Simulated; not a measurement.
# NiTe2: a trial structure relaxed, part 2 of 3

Aim: relax NiTe2 from this start, cubic Laves (C15) type (Fd-3m, No. 227), and see where it ends.

DFT PBE, scalar-relativistic, plane waves, PAW. The steps go on from the part before.

## Step 3: Coarse relaxation

Contents of input.yaml:

```yaml
crystal:
  lattice:
    - [0.0, 4.0290623255, 4.0290623255]
    - [4.0290623255, 0.0, 4.0290623255]
    - [4.0290623255, 4.0290623255, 0.0]
  atoms:
    - { symbol: Ni, position: [0.0, 0.0, 0.0] }
    - { symbol: Ni, position: [0.25, 0.25, 0.25] }
    - { symbol: Te, position: [0.625, 0.625, 0.625] }
    - { symbol: Te, position: [0.125, 0.625, 0.625] }
    - { symbol: Te, position: [0.625, 0.625, 0.125] }
    - { symbol: Te, position: [0.625, 0.125, 0.625] }
basis:
  ecutwfc: 420
kpoints:
  mp_grid: { grid: [4, 4, 4] }
hamiltonian:
  xc: pbe
scf:
  occupations: { method: gaussian, width: 0.1 }
  lower_state_search: "off"
output:
  forces: true
  stress: true
  eigenvalues: true
relax:
  adjacent_minimum: "off"
  f_tol: 0.04
  max_steps: 70
  cell: { stress_tol: 0.4 }
```

Launch:

```
dft run input.yaml --threads 1 --pin off --max-ram 2560MiB --backend cpu --events-out ev --progress --plain --runs-dir out
```

The program printed:

```text
Warning: RAYON_NUM_THREADS=1 ignored (pool sized by the plan → 1); use --threads N
Engine: dft, aarch64-unknown-linux-gnu
Pseudopotentials: kind: paw
Pseudopotential: Ni, paw, valence charge 18, recommended cutoff 420 eV (normal), Ni.paw
Pseudopotential: Te, paw, valence charge 16, recommended cutoff 420 eV (normal), Te.paw
Functional definition: PBE
  parameter kappa = 0.804
  parameter beta = 0.06672455060314922
  exchange = pbe_x(kappa = kappa, mu = beta*pi^2/3)
  correlation = pbe_c(beta = beta)
Crystal: 6 atoms, lattice volume = 130.810 Å³
Basis set: ecut = 420 eV, 2637 PW (Γ), exchange–correlation on 80×80×80 points (8 copies of the dense FFT grid, shifted against one another)
Bands: 60, of which v1, the nominal top of the filled ones, is band 50 counted from 1 (49 counted from 0)
Symmetry: 48 space group operations
Space group: Fd-3m (ITA 227), of the structure as read, at distance tolerance 5.1e-5 Å
k-points: 8 of 64
Non-local potential: Ni, projectors of the file, l = 0: 3, l = 1: 2, l = 2: 3, l = 3: 1
Non-local potential: Te, projectors of the file, l = 0: 2, l = 1: 2, l = 2: 2, l = 3: 2
PAW form: soft (Blöchl's): semilocal exchange-correlation on the pseudo side does not see the compensation charge
PAW one-centre angular grid: Ni, 590 points (default); XC on 64 Gauss nodes
PAW one-centre angular grid: Te, 590 points (default); XC on 64 Gauss nodes
Initial density: superposition of atomic densities (neutral atoms: chi_scale 0, normalization atom), corrected by the library's trained network
Initial wavefunctions: pseudopotential atomic-orbital guess
Functional: x = pbe(κ = 0.804, μ = 0.2195149727645171), c = pbe(β = 0.06672455060314922)
SCF iter   1: F=—  HF=-39590.870815 eV  |F-HF|=—  |Δ(HF+E_count)|=         —  Δρ=3.93e-2  dr2=2.01e0  ethr=1.77e-3  ⟨swp⟩=8.4  Hψ=2040  notcnv=0  defer=4
preconditioner: auto → Resta (q_TF=auto, 2.609 Å⁻¹)  ε∞=10.3  [insulator: Δε(μ)=0.193 eV  Ē_g=7.058 eV  σ=0.100 eV  W_gap=0.83  n_scr=50 (ndim 8)  ℏωp=21.5 eV  f_vac=0.000  D(μ)=2.68/eV (n_scr^D=14)  ε∞_Penn≈10.3]
SCF iter   2: F=—  HF=-39590.767589 eV  |F-HF|=—  |Δ(HF+E_count)|=   1.03e-1  Δρ=1.31e-2  dr2=3.15e-1  ethr=1.77e-3  ⟨swp⟩=1.9  Hψ=589  notcnv=0  defer=14
SCF iter   3: F=—  HF=-39590.742207 eV  |F-HF|=—  |Δ(HF+E_count)|=   2.54e-2  Δρ=1.94e-3  dr2=1.12e-2  ethr=3.15e-4  ⟨swp⟩=1.0  Hψ=452  notcnv=0  defer=21
SCF iter   4: F=—  HF=-39590.741677 eV  |F-HF|=—  |Δ(HF+E_count)|=   5.30e-4  Δρ=8.33e-4  dr2=6.74e-4  ethr=1.12e-5  ⟨swp⟩=2.0  Hψ=520  notcnv=0  defer=21
SCF iter   5: F=—  HF=-39590.741625 eV  |F-HF|=—  |Δ(HF+E_count)|=   5.21e-5  Δρ=3.07e-4  dr2=1.64e-4  ethr=6.74e-7  ⟨swp⟩=2.0  Hψ=585  notcnv=0  defer=21
SCF iter   6: F=—  HF=-39590.741617 eV  |F-HF|=—  |Δ(HF+E_count)|=   8.69e-6  Δρ=4.74e-5  dr2=5.92e-6  ethr=1.64e-7  ⟨swp⟩=1.0  Hψ=452  notcnv=0  defer=21
SCF iter   7: F=—  HF=-39590.741627 eV  |F-HF|=—  |Δ(HF+E_count)|=   1.02e-5  Δρ=4.18e-5  dr2=2.61e-6  ethr=5.92e-9  ⟨swp⟩=2.9  Hψ=898  notcnv=0  defer=21
SCF iter   8: F=—  HF=-39590.741627 eV  |F-HF|=—  |Δ(HF+E_count)|=   1.31e-7  Δρ=1.58e-5  dr2=3.36e-7  ethr=2.61e-9  ⟨swp⟩=1.0  Hψ=452  notcnv=0  defer=21
SCF iter   9: F=-39590.741627 eV  HF=-39590.741627 eV  |F-HF|=7.64e-10  |Δ(HF+E_count)|=   1.54e-8  Δρ=1.21e-6  dr2=2.05e-9  ethr=1.00e-10  ⟨swp⟩=10.8  Hψ=1897  notcnv=0
SCF 1 converged in 9 iterations: F = -39590.741627 eV  dr2 = 2.05e-9
relax step   1: F+E_penalty+E_count = -39590.74162655 eV  Δ(F+E_penalty+E_count) = +0.000e0 eV  max|allowed force component| = 3.238e-17 eV/Å  Δτ_max = 0.0000 Å  P = +15.504 GPa  Ω = 130.810 Å³  (9 SCF iters, dr2 threshold 1.00e-7 eV, accepted)
Crystal: 6 atoms, lattice volume = 150.889 Å³
Basis set: ecut = 420 eV, 2891 PW (Γ), exchange–correlation on 80×80×80 points (8 copies of the dense FFT grid, shifted against one another)
Initial density: handed on by an earlier stage of this run
Initial wavefunctions: those handed on with the density
SCF iter   1: F=—  HF=-39593.334787 eV  |F-HF|=—  |Δ(HF+E_count)|=         —  Δρ=1.98e-1  dr2=6.68e1  ethr=3.10e-3  ⟨swp⟩=7.5  Hψ=2047  notcnv=0
preconditioner: auto → Kerker (q_TF=auto, 2.548 Å⁻¹)  [metal: Δε(μ)=0.019 eV  Ē_g=6.300 eV  σ=0.100 eV  W_gap=0.11  n_scr=50 (ndim 8)  ℏωp=20.1 eV  f_vac=0.000  D(μ)=24.72/eV (n_scr^D=410)]
SCF iter   2: F=—  HF=-39592.094650 eV  |F-HF|=—  |Δ(HF+E_count)|=    1.24e0  Δρ=7.89e-2  dr2=1.16e1  ethr=3.10e-3  ⟨swp⟩=2.0  Hψ=598  notcnv=0  defer=14
SCF iter   3: F=—  HF=-39591.844294 eV  |F-HF|=—  |Δ(HF+E_count)|=   2.50e-1  Δρ=1.55e-2  dr2=6.16e-1  ethr=3.10e-3  ⟨swp⟩=1.0  Hψ=462  notcnv=0  defer=14
SCF iter   4: F=—  HF=-39591.838270 eV  |F-HF|=—  |Δ(HF+E_count)|=   6.02e-3  Δρ=1.38e-3  dr2=3.06e-3  ethr=6.16e-4  ⟨swp⟩=2.0  Hψ=587  notcnv=0  defer=18
SCF iter   5: F=—  HF=-39591.838283 eV  |F-HF|=—  |Δ(HF+E_count)|=   1.27e-5  Δρ=4.39e-4  dr2=9.43e-4  ethr=3.06e-6  ⟨swp⟩=2.0  Hψ=827  notcnv=0  defer=18
SCF iter   6: F=—  HF=-39591.838146 eV  |F-HF|=—  |Δ(HF+E_count)|=   1.37e-4  Δρ=2.18e-4  dr2=1.42e-4  ethr=9.43e-7  ⟨swp⟩=2.0  Hψ=659  notcnv=0  defer=18
SCF iter   7: F=—  HF=-39591.838149 eV  |F-HF|=—  |Δ(HF+E_count)|=   2.83e-6  Δρ=7.09e-5  dr2=1.01e-5  ethr=1.42e-7  ⟨swp⟩=2.5  Hψ=753  notcnv=0  defer=18
SCF iter   8: F=—  HF=-39591.838151 eV  |F-HF|=—  |Δ(HF+E_count)|=   1.84e-6  Δρ=2.71e-5  dr2=1.26e-6  ethr=1.01e-8  ⟨swp⟩=2.5  Hψ=748  notcnv=0  defer=18
SCF iter   9: F=—  HF=-39591.838151 eV  |F-HF|=—  |Δ(HF+E_count)|=   5.53e-8  Δρ=2.13e-5  dr2=8.28e-7  ethr=6.00e-10  ⟨swp⟩=11.0  Hψ=2194  notcnv=0
SCF iter  10: F=-39591.838151 eV  HF=-39591.838151 eV  |F-HF|=1.74e-8  |Δ(HF+E_count)|=   1.73e-8  Δρ=3.65e-6  dr2=1.90e-8  ethr=6.00e-10  ⟨swp⟩=3.1  Hψ=1151  notcnv=0
SCF 2 converged in 10 iterations: F = -39591.838151 eV  dr2 = 1.90e-8
relax step   2: F+E_penalty+E_count = -39591.83815108 eV  Δ(F+E_penalty+E_count) = -1.097e0 eV  max|allowed force component| = 7.401e-17 eV/Å  Δτ_max = 0.0000 Å  P = +3.601 GPa  Ω = 150.889 Å³  energy of the carried Pulay correction = -5.543e-3 eV  (10 SCF iters, dr2 threshold 6.00e-7 eV, accepted)
Crystal: 6 atoms, lattice volume = 158.224 Å³
Basis set: ecut = 420 eV, 3119 PW (Γ), exchange–correlation on 80×80×80 points (8 copies of the dense FFT grid, shifted against one another)
SCF iter   1: F=—  HF=-39592.097469 eV  |F-HF|=—  |Δ(HF+E_count)|=         —  Δρ=5.98e-2  dr2=6.21e0  ethr=3.10e-3  ⟨swp⟩=7.2  Hψ=1584  notcnv=0
preconditioner: auto → Kerker (q_TF=auto, 2.527 Å⁻¹)  [metal: Δε(μ)=0.028 eV  Ē_g=6.144 eV  σ=0.100 eV  W_gap=0.16  n_scr=50 (ndim 8)  ℏωp=19.6 eV  f_vac=0.000  D(μ)=13.33/eV (n_scr^D=168)]
SCF iter   2: F=—  HF=-39591.992452 eV  |F-HF|=—  |Δ(HF+E_count)|=   1.05e-1  Δρ=3.13e-2  dr2=1.90e0  ethr=3.10e-3  ⟨swp⟩=1.0  Hψ=552  notcnv=0
SCF iter   3: F=—  HF=-39591.943717 eV  |F-HF|=—  |Δ(HF+E_count)|=   4.87e-2  Δρ=1.01e-2  dr2=1.79e-1  ethr=1.90e-3  ⟨swp⟩=1.0  Hψ=465  notcnv=0
SCF iter   4: F=—  HF=-39591.939849 eV  |F-HF|=—  |Δ(HF+E_count)|=   3.87e-3  Δρ=2.34e-3  dr2=1.32e-2  ethr=1.79e-4  ⟨swp⟩=1.0  Hψ=465  notcnv=0
SCF iter   5: F=—  HF=-39591.939614 eV  |F-HF|=—  |Δ(HF+E_count)|=   2.35e-4  Δρ=2.31e-4  dr2=4.98e-5  ethr=1.32e-5  ⟨swp⟩=1.5  Hψ=471  notcnv=0
SCF iter   6: F=—  HF=-39591.939582 eV  |F-HF|=—  |Δ(HF+E_count)|=   3.20e-5  Δρ=1.27e-4  dr2=1.52e-5  ethr=4.98e-8  ⟨swp⟩=2.5  Hψ=872  notcnv=0
SCF iter   7: F=—  HF=-39591.939576 eV  |F-HF|=—  |Δ(HF+E_count)|=   5.78e-6  Δρ=7.18e-5  dr2=4.76e-6  ethr=1.52e-8  ⟨swp⟩=2.0  Hψ=847  notcnv=0
SCF iter   8: F=—  HF=-39591.939575 eV  |F-HF|=—  |Δ(HF+E_count)|=   1.36e-6  Δρ=3.96e-5  dr2=1.63e-6  ethr=4.76e-9  ⟨swp⟩=2.1  Hψ=596  notcnv=0
SCF iter   9: F=-39591.939575 eV  HF=-39591.939575 eV  |F-HF|=1.67e-7  |Δ(HF+E_count)|=   1.68e-7  Δρ=1.03e-5  dr2=1.90e-7  ethr=6.00e-10  ⟨swp⟩=10.0  Hψ=2155  notcnv=0
SCF 3 converged in 9 iterations: F = -39591.939575 eV  dr2 = 1.90e-7
relax step   3: F+E_penalty+E_count = -39591.93957462 eV  Δ(F+E_penalty+E_count) = -1.014e-1 eV  max|allowed force component| = 7.479e-17 eV/Å  Δτ_max = 0.0000 Å  P = +1.014 GPa  Ω = 158.224 Å³  energy of the carried Pulay correction = -7.377e-3 eV  (9 SCF iters, dr2 threshold 6.00e-7 eV, accepted)
Crystal: 6 atoms, lattice volume = 161.991 Å³
Basis set: ecut = 420 eV, 3143 PW (Γ), exchange–correlation on 80×80×80 points (8 copies of the dense FFT grid, shifted against one another)
iter 1 solved again at ethr=1.36e-3 eV; its pass at ethr=3.10e-3 eV (dr2=1.36e0 eV) is discarded
SCF iter   1: F=—  HF=-39591.987538 eV  |F-HF|=—  |Δ(HF+E_count)|=         —  Δρ=2.75e-2  dr2=1.36e0  ethr=1.36e-3  ⟨swp⟩=1.0  Hψ=2368  notcnv=0
preconditioner: auto → Kerker (q_TF=auto, 2.518 Å⁻¹)  [metal: Δε(μ)=0.090 eV  Ē_g=6.080 eV  σ=0.100 eV  W_gap=0.47  n_scr=58 (ndim 8)  ℏωp=19.4 eV  f_vac=0.000  D(μ)=9.53/eV (n_scr^D=112)]
SCF iter   2: F=—  HF=-39591.961843 eV  |F-HF|=—  |Δ(HF+E_count)|=   2.57e-2  Δρ=1.48e-2  dr2=4.32e-1  ethr=1.36e-3  ⟨swp⟩=1.0  Hψ=480  notcnv=0
preconditioner: auto → Resta (q_TF=auto, 2.518 Å⁻¹)  ε∞=11.1  [insulator: Δε(μ)=0.097 eV  Ē_g=6.092 eV  σ=0.100 eV  W_gap=0.51  n_scr=58 (ndim 8)  ℏωp=19.4 eV  f_vac=0.000  D(μ)=7.69/eV (n_scr^D=64)  ε∞_Penn≈11.1]
SCF iter   3: F=—  HF=-39591.949260 eV  |F-HF|=—  |Δ(HF+E_count)|=   1.26e-2  Δρ=3.26e-3  dr2=1.97e-2  ethr=4.32e-4  ⟨swp⟩=1.0  Hψ=480  notcnv=0
SCF iter   4: F=—  HF=-39591.949121 eV  |F-HF|=—  |Δ(HF+E_count)|=   1.38e-4  Δρ=2.36e-4  dr2=1.41e-4  ethr=1.97e-5  ⟨swp⟩=1.0  Hψ=480  notcnv=0
SCF iter   5: F=—  HF=-39591.949185 eV  |F-HF|=—  |Δ(HF+E_count)|=   6.36e-5  Δρ=1.07e-4  dr2=2.06e-5  ethr=1.41e-7  ⟨swp⟩=2.1  Hψ=882  notcnv=0
SCF iter   6: F=—  HF=-39591.949186 eV  |F-HF|=—  |Δ(HF+E_count)|=   1.67e-6  Δρ=2.72e-5  dr2=8.80e-7  ethr=2.06e-8  ⟨swp⟩=1.1  Hψ=481  notcnv=0
SCF iter   7: F=-39591.949187 eV  HF=-39591.949187 eV  |F-HF|=2.84e-10  |Δ(HF+E_count)|=   1.97e-7  Δρ=5.59e-6  dr2=4.27e-8  ethr=6.00e-10  ⟨swp⟩=6.2  Hψ=2051  notcnv=0
SCF 4 converged in 7 iterations: F = -39591.949187 eV  dr2 = 4.27e-8
relax step   4: F+E_penalty+E_count = -39591.94918668 eV  Δ(F+E_penalty+E_count) = -9.612e-3 eV  max|allowed force component| = 6.708e-17 eV/Å  Δτ_max = 0.0000 Å  P = -0.099 GPa  Ω = 161.991 Å³  energy of the carried Pulay correction = -8.284e-3 eV  (7 SCF iters, dr2 threshold 6.00e-7 eV, accepted)
Basis set: ecut = 420 eV, 3143 PW (Γ), exchange–correlation on 90×90×90 points (8 copies of the dense FFT grid, shifted against one another)
Initial wavefunctions: pseudopotential atomic-orbital guess (no wavefunctions were taken with the density)
iter 1 solved again at ethr=3.48e-6 eV; its pass at ethr=3.10e-3 eV (dr2=3.48e-3 eV) is discarded
SCF iter   1: F=—  HF=-39591.933757 eV  |F-HF|=—  |Δ(HF+E_count)|=         —  Δρ=1.41e-3  dr2=1.40e-4  ethr=3.48e-6  ⟨swp⟩=3.0  Hψ=2935  notcnv=0
preconditioner: auto → Kerker (q_TF=auto, 2.518 Å⁻¹)  [metal: Δε(μ)=0.096 eV  Ē_g=6.107 eV  σ=0.100 eV  W_gap=0.50  n_scr=58 (ndim 8)  ℏωp=19.4 eV  f_vac=0.000  D(μ)=5.78/eV (n_scr^D=58)]
SCF iter   2: F=—  HF=-39591.953124 eV  |F-HF|=—  |Δ(HF+E_count)|=   1.94e-2  Δρ=7.80e-4  dr2=1.30e-4  ethr=1.40e-7  ⟨swp⟩=2.0  Hψ=656  notcnv=0
preconditioner: auto → Resta (q_TF=auto, 2.518 Å⁻¹)  ε∞=11.0  [insulator: Δε(μ)=0.097 eV  Ē_g=6.105 eV  σ=0.100 eV  W_gap=0.50  n_scr=58 (ndim 8)  ℏωp=19.4 eV  f_vac=0.000  D(μ)=5.81/eV (n_scr^D=58)  ε∞_Penn≈11.0]
SCF iter   3: F=—  HF=-39591.959213 eV  |F-HF|=—  |Δ(HF+E_count)|=   6.09e-3  Δρ=7.57e-4  dr2=8.93e-4  ethr=1.30e-7  ⟨swp⟩=2.0  Hψ=594  notcnv=0  recentre
SCF iter   4: F=—  HF=-39591.959663 eV  |F-HF|=—  |Δ(HF+E_count)|=   4.50e-4  Δρ=1.35e-4  dr2=3.31e-5  ethr=1.30e-7  ⟨swp⟩=2.0  Hψ=553  notcnv=0
SCF iter   5: F=—  HF=-39591.959695 eV  |F-HF|=—  |Δ(HF+E_count)|=   3.18e-5  Δρ=1.65e-5  dr2=7.98e-7  ethr=3.31e-8  ⟨swp⟩=1.0  Hψ=480  notcnv=0
SCF iter   6: F=—  HF=-39591.959734 eV  |F-HF|=—  |Δ(HF+E_count)|=   3.95e-5  Δρ=1.66e-5  dr2=3.39e-7  ethr=7.98e-10  ⟨swp⟩=2.0  Hψ=553  notcnv=0
SCF iter   7: F=—  HF=-39591.959734 eV  |F-HF|=—  |Δ(HF+E_count)|=   3.82e-8  Δρ=9.84e-6  dr2=1.26e-7  ethr=3.39e-10  ⟨swp⟩=1.0  Hψ=480  notcnv=0
SCF iter   8: F=—  HF=-39591.959734 eV  |F-HF|=—  |Δ(HF+E_count)|=   3.23e-9  Δρ=1.89e-6  dr2=4.76e-9  ethr=1.26e-10  ⟨swp⟩=1.1  Hψ=482  notcnv=0
SCF iter   9: F=-39591.959734 eV  HF=-39591.959734 eV  |F-HF|=1.46e-11  |Δ(HF+E_count)|=  4.29e-10  Δρ=1.77e-7  dr2=4.49e-11  ethr=3.84e-12  ⟨swp⟩=4.6  Hψ=1511  notcnv=0
SCF 5 converged in 9 iterations: F = -39591.959734 eV  dr2 = 4.49e-11
relax step   5: F+E_penalty+E_count = -39591.95973423 eV  Δ(F+E_penalty+E_count) = -1.055e-2 eV  max|allowed force component| = 5.474e-17 eV/Å  Δτ_max = 0.0000 Å  P = +0.030 GPa  Ω = 161.991 Å³  stress off target by 3.02e-2 GPa  SCF on the basis re-selected at this cell (its energy is not comparable with the rows above)  (9 SCF iters)
basis re-selected at this cell: Δ(F+E_penalty+E_count) = -1.055e-2 eV, ΔP = +0.129 GPa vs the last step (what re-selecting the basis moved, of the pressure what is left beyond the Pulay correction that the steps carried, after the strain that the cell walked since its last selection, with what the two solves' SCF thresholds leave and, on support functions, any second-order correction that the steps lacked; it is no measure of the basis error at this ecutwfc). The dense FFT grid was sized anew with the basis: this SCF ran on 45×45×45 points, the steps before it on 40×40×40, so part of this shift can come from that change (see relax.cell in the input reference). This SCF's stress stands 3.02e-2 GPa from its target on what of the cell is left free (relax.cell.stress_tol is 4.00e-1 GPa) and its largest allowed force component is 5.47e-17 eV/Å (relax.f_tol is 4.00e-2 eV/Å): within both
SCF converged after 9 iterations
Free energy (F): -39591.959734 eV
Harris-Foulkes:  -39591.959734 eV  (|F-HF|=1.46e-11)
Internal energy: -39591.930779 eV  (E = F + TS)
E sigma→0 (E₀):  -39591.945257 eV
Entropy (-TS):   -0.028955 eV (-4.826 meV/atom)
Fermi energy:    10.253384 eV
--- Per-component energies (eV) ---
  E_band       = -1820.900141
  E_kinetic    = 1289.136083
  E_local      = -13781.468867  (includes V_loc(G=0)·N_el)
  E_nonlocal   = 66.993716
  E_hartree    = 6926.923887
  E_xc         = -657.683014
  E_vxc        = -622.606382  (∫ρ·V_xc dr)
  E_paw        = -21939.250513  (= ΣΔE_a)
  E_vpaw       = -2626.802002  (= ΣTr[D̂ρ^β])
  E_aug_tail   = 0.000226  (compensation charges beyond the density's cutoff)
  E_ewald      = -11496.582298
  E_smearing   = -0.028955  (= −TS)
  E_closure    = 0.000000  (closes the sum)
  Σ components = -39591.959734   (vs F -39591.959734, Δ=0.00e0)
--- Forces (eV/Å), atoms counted from 1 ---
  atom   1  Ni     0.00000000     0.00000000    -0.00000000
  atom   2  Ni     0.00000000    -0.00000000     0.00000000
  atom   3  Te     0.00000000    -0.00000000    -0.00000000
  atom   4  Te     0.00000000     0.00000000    -0.00000000
  atom   5  Te     0.00000000    -0.00000000     0.00000000
  atom   6  Te     0.00000000    -0.00000000     0.00000000
  max |Σ_I F_I| component: 5.55e-17 eV/Å
--- Stress (GPa, compression-positive) ---
        0.030217       0.000000       0.000000
        0.000000       0.030217      -0.000000
        0.000000      -0.000000       0.030217
  P = ⅓ Tr σ = 0.0302 GPa (0.302 kbar)
--- Band table (eV; the first three rows and the last of 8) ---
  k-point 0: bands = ["-91.5137", "-91.5137", "-51.9696", "-51.9696", "-51.9696", "-51.9693", "-51.9693", "-51.9693", "-27.9188", "-27.8800", "-27.8800", "-27.8800", "-27.8714", "-27.8714", "-27.8074", "-27.8074", "-27.8074", "-27.7787", "-27.7787", "-27.7787", "-27.7724", "-27.7724", "-27.7724", "-27.7572", "-27.7572", "-27.7386", "-27.7386", "-27.7386", "-4.6223", "-0.5556", "-0.5556", "-0.5556", "1.8741", "4.6619", "4.6619", "4.6619", "6.1790", "6.1790", "8.2004", "9.6870", "9.6870", "9.6870", "9.8857", "9.8857", "9.9887", "9.9887", "9.9887", "10.0825", "10.0825", "11.7333", "11.7333", "11.7333", "11.7426", "11.8311", "11.8311", "11.8311", "12.7099", "12.7099", "12.7099", "16.5193"]
  k-point 1: bands = ["-91.5137", "-91.5137", "-51.9696", "-51.9696", "-51.9696", "-51.9693", "-51.9693", "-51.9693", "-27.9102", "-27.8761", "-27.8761", "-27.8750", "-27.8602", "-27.8602", "-27.8208", "-27.8092", "-27.8092", "-27.7870", "-27.7870", "-27.7787", "-27.7727", "-27.7697", "-27.7697", "-27.7583", "-27.7583", "-27.7456", "-27.7456", "-27.7386", "-4.3783", "-1.5918", "-0.6297", "-0.6297", "2.8533", "4.9991", "4.9991", "5.0241", "6.3937", "6.3937", "9.0193", "9.4860", "9.4860", "9.5081", "9.8329", "9.8342", "9.8342", "9.8952", "9.8952", "9.9993", "9.9993", "10.4009", "10.5450", "10.5450", "10.8437", "11.8723", "12.5257", "12.5257", "12.8736", "12.8736", "14.1170", "16.1375"]
  k-point 2: bands = ["-91.5137", "-91.5137", "-51.9696", "-51.9696", "-51.9695", "-51.9693", "-51.9693", "-51.9693", "-27.9023", "-27.8749", "-27.8749", "-27.8530", "-27.8505", "-27.8286", "-27.8286", "-27.8272", "-27.8272", "-27.7976", "-27.7976", "-27.7787", "-27.7729", "-27.7638", "-27.7638", "-27.7612", "-27.7612", "-27.7529", "-27.7529", "-27.7386", "-3.9927", "-2.4625", "-0.6988", "-0.6988", "3.2102", "5.2161", "5.2161", "6.8665", "7.5652", "7.6295", "7.6295", "7.8603", "7.8603", "9.1202", "9.7703", "9.7703", "9.7801", "9.8683", "9.8683", "9.8862", "9.8862", "10.0645", "10.0645", "10.1234", "11.4376", "11.9147", "12.7334", "12.7334", "13.5605", "14.5161", "14.5161", "15.8720"]
  k-point 7: bands = ["-91.5137", "-91.5137", "-51.9696", "-51.9696", "-51.9694", "-51.9694", "-51.9692", "-51.9692", "-27.8792", "-27.8792", "-27.8646", "-27.8646", "-27.8352", "-27.8352", "-27.8349", "-27.8349", "-27.8072", "-27.8072", "-27.7958", "-27.7958", "-27.7683", "-27.7683", "-27.7616", "-27.7616", "-27.7577", "-27.7577", "-27.7500", "-27.7500", "-3.2905", "-3.2905", "-0.8843", "-0.8843", "4.9174", "4.9174", "5.5530", "5.5530", "7.4574", "7.4574", "7.8183", "7.8183", "9.5393", "9.5393", "9.7229", "9.7229", "9.7956", "9.7956", "9.8470", "9.8470", "9.8968", "9.8968", "10.4420", "10.4420", "11.1715", "11.1715", "11.5555", "11.5555", "13.5114", "13.5114", "15.1800", "15.1800"]
--- Relaxed structure (4 steps of the walk, 4 accepted, 1 SCFs on fresh bases) ---
  F+E_penalty+E_count = -39591.95973423 eV   max|allowed force component| = 5.474e-17 eV/Å   (the final SCF, on the basis selected at the relaxed cell)
  cell:  # Å, volume = 161.9911 Å³
    - [-1.0063359848729222e-33, 4.326669642169244, 4.326669642169244]
    - [4.326669642169244, 1.170343272181749e-33, 4.326669642169244]
    - [4.326669642169244, 4.326669642169244, -2.4362247532282035e-34]
  atoms:
    - { symbol: Ni, position: [7.547042600940807e-34, -5.0038180115959525e-34, -7.256566007821806e-35] }
    - { symbol: Ni, position: [0.25, 0.25, 0.25] }
    - { symbol: Te, position: [0.625, 0.625, 0.625] }
    - { symbol: Te, position: [0.125, 0.625, 0.625] }
    - { symbol: Te, position: [0.625, 0.625, 0.125] }
    - { symbol: Te, position: [0.625, 0.125, 0.625] }
```

Run time: 31 s. Hardware: 1 thread of Arm Neoverse V1, shared host; peak memory 0.45 GiB.

The steps of the relaxation:

```csv
step,E - E(step 1) (eV/cell),largest force component (eV/Å),pressure (GPa),volume (Å³)
1,0.0000,0.0000,15.50,130.81
2,-1.0965,0.0000,3.60,150.89
3,-1.1979,0.0000,1.01,158.22
4,-1.2076,0.0000,-0.10,161.99
5,-1.2181,0.0000,0.03,161.99
```

Step 1 is the start. Step 5 repeats the geometry before it on a plane-wave basis chosen anew for that cell, so its energy need not be comparable with the rows above.

Lengths and angles in the start's conventional setting:

|  | before | after | change |
| --- | --- | --- | --- |
| a (Å) | 8.058 | 8.653 | +7.4 % |
| b (Å) | 8.058 | 8.653 | +7.4 % |
| c (Å) | 8.058 | 8.653 | +7.4 % |
| volume (Å³/atom) | 21.80 | 27.00 | +23.8 % |
| shortest distance (Å) | 2.849 | 3.059 | +7.4 % |
| space group (0.01 Å) | Fd-3m | Fd-3m | same |

The run keeps the 48 symmetry operations of the start, so it could not have lowered the symmetry.

(Continued in part 3 of 3.)
